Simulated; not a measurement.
# ZrBr3: a trial structure relaxed, part 2 of 4

Where does this trial cell of ZrBr3 go when cell and atoms are let free?

DFT PBE, scalar-relativistic, plane waves, PAW. Earlier steps stand in the parts before.

## (4) Spin check on a coarse mesh

Input file input.yaml:

```yaml
crystal:
  lattice:
    - [3.755942038, -3.7958499111, 0.0]
    - [3.755942038, 3.7958499111, 0.0]
    - [0.0, 0.0, 5.3547390989]
  atoms:
    - { symbol: Zr, position: [0.5, 0.5, 0.5], spin: 1.0 }
    - { symbol: Br, position: [0.0, 0.5, 0.5] }
    - { symbol: Br, position: [0.5, 0.0, 0.5] }
    - { symbol: Br, position: [0.5, 0.5, 0.0] }
basis:
  ecutwfc: 420
kpoints:
  mp_grid: { grid: [4, 4, 4] }
hamiltonian:
  xc: pbe
scf:
  occupations: { method: gaussian, width: 0.1 }
  lower_state_search: "off"
output:
  forces: true
  stress: true
  eigenvalues: true
  populations: true
magnetization:
  spin_polarized: true
```

Started as:

```sh
> dft run input.yaml --threads 1 --pin off --max-ram 2560MiB --backend cpu --events-out ev --progress --plain --runs-dir out
```

Output, cut to the lines that bear on the results:

```text
[...]
SCF converged after 13 iterations
Magnetization: 0.6250 μB (16.8125 up, 16.1875 down)
Absolute magnetization: 0.6386 μB (∫|ρ↑−ρ↓|, with the PAW one-centre terms)
Spin contamination: 0.0026 ħ² per cell (⟨S²⟩ above its minimum at these occupations)
[...]
        0.000000       0.010882       0.000000
        0.000000       0.000000      -0.087678
  P = ⅓ Tr σ = 0.0516 GPa (0.516 kbar)
--- Band table (eV; the first three rows and the last of 42) ---
[... band rows left out ...]
[...]
--- Löwdin populations: 4 sites ---
  site symbol       q [e]    m [muB]
     0     Zr     11.4244     0.6090
     1     Br      7.1513    -0.0004
     2     Br      7.1513    -0.0004
     3     Br      7.1581     0.0004
  spilling = 0.003479 (of n_electrons = 33.000000)
```

Run time: 35 s. Hardware: 1 thread of Intel Xeon at 2.50GHz (Skylake/Cascade Lake), shared host; peak memory 0.47 GiB.

Per atom:

| atom | moment in the atom's sphere (μB) | Löwdin electrons |
| --- | --- | --- |
| Zr1 | 0.36 | 11.42 |
| Br2 | 0.01 | 7.15 |
| Br3 | 0.01 | 7.15 |
| Br4 | 0.01 | 7.16 |

The same cell is solved with trial moments on Zr. The largest site moment that stays is 0.36 μB and the cell's total 0.63 μB. The workflow keeps spin only above 0.25 μB on a site, so spin is kept from here on.

(Part 2 of 4 ends here.)
